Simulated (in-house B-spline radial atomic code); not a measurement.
# Ds²⁺: a test of the first knot, part 2 of 2

Aim: see how the result and the number of iterations for Ds²⁺ depend on the first knot.

Calculated with an in-house B-spline radial atomic code; non-relativistic PW91, spin-polarised. Aim: see how the result and the number of iterations for Ds²⁺ depend on the first knot.

## (5) First knot 0.000909

Input settings:

```ini
Z = 110
electrons = 108.0
configuration = [Rn] 5f14 6d6 7s2
hamiltonian = nr
method = pw91,pw91
spin_polarised = True
knot_spacing = 0.22
spline_order = 8
gauss_points = 12
box_radius = 22.22
first_knot = 0.000909
max_iterations = 70
damping = 0.5
damped_steps = 3
diis_vectors = 10
tolerance = 1e-08
start = Thomas-Fermi
```

Main fields:

```text
{
  "status": "converged",
  "scf [iteration, energy, orbital gradient]": [
    [1, -39219.9889427, 1.5],
    [2, -39220.4525968, 0.613],
    [3, -39231.2731246, 0.0404],
    [4, -39231.3188985, 0.0172],
    [5, -39231.3237961, 0.00461],
    [6, -39231.3245816, 0.00129],
    [7, -39231.3246259, 0.000355],
    [8, -39231.3246303, 5.01e-05],
    [9, -39231.3246304, 3.92e-06],
    [10, -39231.3246304, 2.5e-07]
  ],
  "energy [hartree]": {"total": -39231.3246304, "kinetic": 39224.7038472, "nuclear": -92920.2096066, "coulomb": 15049.3949248, "xc": -585.213795686},
  "orbitals [hartree, bohr; first row names the columns]": [
    ["name", "occ", "eps", "<r>"],
    ["1s up", 1.0, -5351.5529, 0.01373],
    ["1s down", 1.0, -5351.5528, 0.01373],
    ["2s up", 1.0, -963.33245, 0.057089],
    ["2s down", 1.0, -963.32537, 0.057089],
    ["2p up", 3.0, -937.58618, 0.048041],
    ["2p down", 3.0, -937.5806, 0.04804],
    ["3s up", 1.0, -258.43932, 0.14023],
    ["3s down", 1.0, -258.43645, 0.14022],
    ["3p up", 3.0, -245.32828, 0.1324],
    ["3p down", 3.0, -245.32562, 0.1324],
    ["3d up", 5.0, -220.80209, 0.11392],
    ["3d down", 5.0, -220.79778, 0.11392],
    ["4s up", 1.0, -72.604305, 0.29015],
    ["4s down", 1.0, -72.600244, 0.29015],
    ["4p up", 3.0, -66.170539, 0.28713],
    ["4p down", 3.0, -66.166123, 0.28712],
    ["4d up", 5.0, -54.07233, 0.27837],
    ["4d down", 5.0, -54.066907, 0.27837],
    ["5s up", 1.0, -17.98161, 0.56991],
    ["5s down", 1.0, -17.971898, 0.56993],
    ["5p up", 3.0, -15.193171, 0.58416],
    ["5p down", 3.0, -15.183462, 0.58413],
    ["4f up", 7.0, -37.029812, 0.25699],
    ["4f down", 7.0, -37.024649, 0.25698],
    ["5d up", 5.0, -10.13691, 0.61895],
    ["5d down", 5.0, -10.126292, 0.61868],
    ["6s up", 1.0, -3.4989929, 1.2074],
    ["6s down", 1.0, -3.4213845, 1.2016],
    ["6p up", 3.0, -2.5995829, 1.3097],
    ["6p down", 3.0, -2.5137313, 1.3046],
    ["5f up", 7.0, -3.7280683, 0.71812],
    ["5f down", 7.0, -3.7104701, 0.71564],
    ["6d up", 5.0, -1.1970801, 1.6541],
    ["6d down", 1.0, -1.1053117, 1.6708],
    ["7s up", 1.0, -0.76737216, 2.8318],
    ["7s down", 1.0, -0.72963873, 2.9086]
  ],
  "sum_r [bohr^k]": {"-1": 844.7292, "1": 58.13157, "2": 70.46728},
  "energy_minus_base [hartree]": -1.23444552e-05
}
```

Run time: 0.24 s. Hardware: 1 thread, shared host.

## (6) First knot 0.00273

Settings: those of step 5 with these lines changed.

```diff
@@ -10,3 +10,3 @@
 box_radius = 22.22
-first_knot = 0.000909
+first_knot = 0.00273
 max_iterations = 70
```

Main fields:

```text
{
  "status": "converged",
  "scf [iteration, energy, orbital gradient]": [
    [1, -39219.9890507, 1.53],
    [2, -39220.4526085, 0.613],
    [3, -39231.2731273, 0.0405],
    [4, -39231.3188987, 0.0172],
    [5, -39231.3237961, 0.00461],
    [6, -39231.3245815, 0.00129],
    [7, -39231.3246258, 0.000354],
    [8, -39231.3246302, 5.01e-05],
    [9, -39231.3246303, 3.92e-06],
    [10, -39231.3246303, 2.5e-07]
  ],
  "energy [hartree]": {"total": -39231.3246303, "kinetic": 39224.7038489, "nuclear": -92920.2096126, "coulomb": 15049.394929, "xc": -585.213795605},
  "orbitals [hartree, bohr; first row names the columns]": [
    ["name", "occ", "eps", "<r>"],
    ["1s up", 1.0, -5351.5529, 0.01373],
    ["1s down", 1.0, -5351.5528, 0.01373],
    ["2s up", 1.0, -963.33245, 0.057089],
    ["2s down", 1.0, -963.32537, 0.057089],
    ["2p up", 3.0, -937.58618, 0.048041],
    ["2p down", 3.0, -937.5806, 0.04804],
    ["3s up", 1.0, -258.43932, 0.14023],
    ["3s down", 1.0, -258.43645, 0.14022],
    ["3p up", 3.0, -245.32828, 0.1324],
    ["3p down", 3.0, -245.32562, 0.1324],
    ["3d up", 5.0, -220.80209, 0.11392],
    ["3d down", 5.0, -220.79778, 0.11392],
    ["4s up", 1.0, -72.604305, 0.29015],
    ["4s down", 1.0, -72.600244, 0.29015],
    ["4p up", 3.0, -66.170539, 0.28713],
    ["4p down", 3.0, -66.166123, 0.28712],
    ["4d up", 5.0, -54.07233, 0.27837],
    ["4d down", 5.0, -54.066907, 0.27837],
    ["5s up", 1.0, -17.98161, 0.56991],
    ["5s down", 1.0, -17.971898, 0.56993],
    ["5p up", 3.0, -15.193171, 0.58416],
    ["5p down", 3.0, -15.183462, 0.58413],
    ["4f up", 7.0, -37.029812, 0.25699],
    ["4f down", 7.0, -37.024649, 0.25698],
    ["5d up", 5.0, -10.13691, 0.61895],
    ["5d down", 5.0, -10.126292, 0.61868],
    ["6s up", 1.0, -3.4989929, 1.2074],
    ["6s down", 1.0, -3.4213845, 1.2016],
    ["6p up", 3.0, -2.5995829, 1.3097],
    ["6p down", 3.0, -2.5137313, 1.3046],
    ["5f up", 7.0, -3.7280683, 0.71812],
    ["5f down", 7.0, -3.7104701, 0.71564],
    ["6d up", 5.0, -1.1970801, 1.6541],
    ["6d down", 1.0, -1.1053117, 1.6708],
    ["7s up", 1.0, -0.76737214, 2.8318],
    ["7s down", 1.0, -0.7296387, 2.9086]
  ],
  "sum_r [bohr^k]": {"-1": 844.7292, "1": 58.13157, "2": 70.46727},
  "energy_minus_base [hartree]": -1.22630881e-05
}
```

Run time: 0.22 s. Hardware: 1 thread, shared host.

## (7) First knot 0.00909

Settings: those of step 6 with these lines changed.

```diff
@@ -10,3 +10,3 @@
 box_radius = 22.22
-first_knot = 0.00273
+first_knot = 0.00909
 max_iterations = 70
```

Main fields:

```text
{
  "status": "converged",
  "scf [iteration, energy, orbital gradient]": [
    [1, -39219.9901784, 2.26],
    [2, -39220.4527049, 0.604],
    [3, -39231.2731326, 0.0442],
    [4, -39231.3188935, 0.0165],
    [5, -39231.3237824, 0.00482],
    [6, -39231.3245682, 0.00133],
    [7, -39231.3246123, 0.000375],
    [8, -39231.3246167, 4.85e-05],
    [9, -39231.3246168, 3.51e-06],
    [10, -39231.3246168, 2.7e-07]
  ],
  "energy [hartree]": {"total": -39231.3246168, "kinetic": 39224.7032455, "nuclear": -92920.2086353, "coulomb": 15049.3945405, "xc": -585.213767554},
  "orbitals [hartree, bohr; first row names the columns]": [
    ["name", "occ", "eps", "<r>"],
    ["1s up", 1.0, -5351.5529, 0.01373],
    ["1s down", 1.0, -5351.5528, 0.01373],
    ["2s up", 1.0, -963.33246, 0.057089],
    ["2s down", 1.0, -963.32538, 0.057089],
    ["2p up", 3.0, -937.58619, 0.048041],
    ["2p down", 3.0, -937.58061, 0.04804],
    ["3s up", 1.0, -258.43933, 0.14023],
    ["3s down", 1.0, -258.43646, 0.14022],
    ["3p up", 3.0, -245.32829, 0.1324],
    ["3p down", 3.0, -245.32563, 0.1324],
    ["3d up", 5.0, -220.8021, 0.11392],
    ["3d down", 5.0, -220.79778, 0.11392],
    ["4s up", 1.0, -72.604312, 0.29015],
    ["4s down", 1.0, -72.600252, 0.29015],
    ["4p up", 3.0, -66.170546, 0.28713],
    ["4p down", 3.0, -66.166131, 0.28712],
    ["4d up", 5.0, -54.072336, 0.27837],
    ["4d down", 5.0, -54.066913, 0.27837],
    ["5s up", 1.0, -17.981607, 0.56992],
    ["5s down", 1.0, -17.971895, 0.56993],
    ["5p up", 3.0, -15.193169, 0.58416],
    ["5p down", 3.0, -15.183459, 0.58413],
    ["4f up", 7.0, -37.029818, 0.25699],
    ["4f down", 7.0, -37.024655, 0.25698],
    ["5d up", 5.0, -10.136908, 0.61895],
    ["5d down", 5.0, -10.12629, 0.61868],
    ["6s up", 1.0, -3.4989908, 1.2074],
    ["6s down", 1.0, -3.4213829, 1.2016],
    ["6p up", 3.0, -2.5995808, 1.3097],
    ["6p down", 3.0, -2.5137297, 1.3046],
    ["5f up", 7.0, -3.7280675, 0.71812],
    ["5f down", 7.0, -3.7104692, 0.71564],
    ["6d up", 5.0, -1.1970787, 1.6541],
    ["6d down", 1.0, -1.1053103, 1.6708],
    ["7s up", 1.0, -0.76736924, 2.8317],
    ["7s down", 1.0, -0.72963744, 2.9086]
  ],
  "sum_r [bohr^k]": {"-1": 844.7292, "1": 58.13157, "2": 70.46732},
  "energy_minus_base [hartree]": 1.24151848e-06
}
```

Run time: 0.2 s. Hardware: 1 thread, shared host.

## (8) First knot 0.0273

Settings: those of step 7 with these lines changed.

```diff
@@ -10,3 +10,3 @@
 box_radius = 22.22
-first_knot = 0.00909
+first_knot = 0.0273
 max_iterations = 70
```

Main fields:

```text
{
  "status": "converged",
  "scf [iteration, energy, orbital gradient]": [
    [1, -39219.9660153, 5.4],
    [2, -39220.428511, 0.605],
    [3, -39231.24894, 0.0442],
    [4, -39231.2947021, 0.0165],
    [5, -39231.2995912, 0.00482],
    [6, -39231.3003769, 0.00133],
    [7, -39231.300421, 0.000375],
    [8, -39231.3004255, 4.86e-05],
    [9, -39231.3004256, 3.51e-06],
    [10, -39231.3004256, 2.7e-07]
  ],
  "energy [hartree]": {"total": -39231.3004256, "kinetic": 39224.4146027, "nuclear": -92919.8974688, "coulomb": 15049.3978267, "xc": -585.215386212},
  "orbitals [hartree, bohr; first row names the columns]": [
    ["name", "occ", "eps", "<r>"],
    ["1s up", 1.0, -5351.5397, 0.01373],
    ["1s down", 1.0, -5351.5396, 0.01373],
    ["2s up", 1.0, -963.33223, 0.057089],
    ["2s down", 1.0, -963.32515, 0.057089],
    ["2p up", 3.0, -937.5862, 0.048041],
    ["2p down", 3.0, -937.58062, 0.04804],
    ["3s up", 1.0, -258.43928, 0.14023],
    ["3s down", 1.0, -258.43641, 0.14022],
    ["3p up", 3.0, -245.3283, 0.1324],
    ["3p down", 3.0, -245.32564, 0.1324],
    ["3d up", 5.0, -220.8021, 0.11392],
    ["3d down", 5.0, -220.79778, 0.11392],
    ["4s up", 1.0, -72.604299, 0.29015],
    ["4s down", 1.0, -72.600239, 0.29015],
    ["4p up", 3.0, -66.170549, 0.28713],
    ["4p down", 3.0, -66.166134, 0.28712],
    ["4d up", 5.0, -54.072336, 0.27837],
    ["4d down", 5.0, -54.066913, 0.27837],
    ["5s up", 1.0, -17.981603, 0.56992],
    ["5s down", 1.0, -17.971892, 0.56993],
    ["5p up", 3.0, -15.193169, 0.58416],
    ["5p down", 3.0, -15.18346, 0.58413],
    ["4f up", 7.0, -37.029819, 0.25699],
    ["4f down", 7.0, -37.024655, 0.25698],
    ["5d up", 5.0, -10.136908, 0.61895],
    ["5d down", 5.0, -10.12629, 0.61868],
    ["6s up", 1.0, -3.4989901, 1.2074],
    ["6s down", 1.0, -3.4213821, 1.2016],
    ["6p up", 3.0, -2.5995811, 1.3097],
    ["6p down", 3.0, -2.5137299, 1.3046],
    ["5f up", 7.0, -3.7280676, 0.71812],
    ["5f down", 7.0, -3.7104693, 0.71564],
    ["6d up", 5.0, -1.1970788, 1.6541],
    ["6d down", 1.0, -1.1053103, 1.6708],
    ["7s up", 1.0, -0.76736916, 2.8317],
    ["7s down", 1.0, -0.72963738, 2.9086]
  ],
  "sum_r [bohr^k]": {"-1": 844.7263, "1": 58.13157, "2": 70.46733},
  "energy_minus_base [hartree]": 0.0241924986
}
```

It took 0.18 s on 1 thread, shared host.

## (9) Results

This closing draws on all 2 parts.

| run | outcome | iterations | energy less the reference (hartree) |
| --- | --- | --- | --- |
| reference | converged | 10 | 0 |
| first knot 9.09e-07 | converged | 9 | below noise |
| first knot 9.09e-06 | converged | 9 | below noise |
| first knot 9.09e-05 | converged | 9 | below noise |
| first knot 0.000909 | converged | 10 | below noise |
| first knot 0.00273 | converged | 10 | below noise |
| first knot 0.00909 | converged | 10 | below noise |
| first knot 0.0273 | converged | 10 | +0.0242 |

Of 7 changed inputs, 6 gave the reference energy within 1e-04 hartree and 1 converged to another value. The worst converged miss is +0.0242 hartree (first knot 0.0273): the first knot lies too far out to describe the region near the nucleus.
